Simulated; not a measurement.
# Al3SiMo: what a guessed cell relaxes into, part 2 of 3

The task: take a trial cell of Al3SiMo to zero force and stress.

DFT PBE, scalar-relativistic, plane waves, PAW. The steps go on from the part before.

## (4) Spin check on a coarse mesh

Input file input.yaml:

```yaml
crystal:
  lattice:
    - [2.9943246378, 0.0, 0.0]
    - [-1.4971623189, 2.5931612035, 0.0]
    - [0.0, 0.0, 10.4552306517]
  atoms:
    - { symbol: Al, position: [0.0, 0.0, 0.0305639415] }
    - { symbol: Al, position: [0.0, 0.0, 0.5959334259] }
    - { symbol: Al, position: [0.3333333333, 0.6666666667, 0.8124312926] }
    - { symbol: Si, position: [0.6666666667, 0.3333333333, 0.395672651] }
    - { symbol: Mo, position: [0.3333333333, 0.6666666667, 0.2248888689], spin: 1.0 }
basis:
  ecutwfc: 420
kpoints:
  mp_grid: { grid: [6, 6, 2] }
hamiltonian:
  xc: pbe
scf:
  occupations: { method: gaussian, width: 0.1 }
  lower_state_search: "off"
output:
  forces: true
  stress: true
  eigenvalues: true
  populations: true
magnetization:
  spin_polarized: true
```

On the command line:

```
$ dft run input.yaml --threads 1 --pin off --max-ram 2560MiB --backend cpu --events-out ev --progress --plain --runs-dir out
```

Output, cut to the lines that bear on the results:

```text
[...]
SCF converged after 24 iterations
Magnetization: 0.0000 μB (13.5000 up, 13.5000 down)
Absolute magnetization: 0.0000 μB (∫|ρ↑−ρ↓|, with the PAW one-centre terms)
Spin contamination: 0.0000 ħ² per cell (⟨S²⟩ above its minimum at these occupations)
[...]
  k-point 0 ↑: bands = ["-49.6598", "-23.8607", "-23.4689", "-23.4689", "-1.0294", "0.6192", "1.7590", "5.0928", "5.4759", "8.4671", "9.9812", "9.9812", "11.5088", "11.7245", "11.7245", "14.8912", "17.5778", "17.5778", "19.0232"]
[...]
--- Löwdin populations: 5 sites ---
  site symbol       q [e]    m [muB]
     0     Al      2.9593     0.0000
     1     Al      2.8971    -0.0000
     2     Al      2.9541    -0.0000
     3     Si      3.9180     0.0000
     4     Mo     14.0183     0.0000
  spilling = 0.009376 (of n_electrons = 27.000000)
```

It took 22 s on 1 thread of Arm Neoverse N1, shared host; peak memory 0.32 GiB.

Per atom:

```tsv
atom	Löwdin electrons
Al1	2.96
Al2	2.90
Al3	2.95
Si4	3.92
Mo5	14.02
```

The Löwdin counts miss 0.25 of the 27 electrons, which the atomic orbitals do not span, so they are no charges.

The same cell is solved with trial moments on Mo. The largest site moment that stays is 0.00 μB and the cell's total 0.00 μB. The workflow keeps spin only above 0.25 μB on a site, so the next run goes without spin.

(Continued in part 3 of 3.)
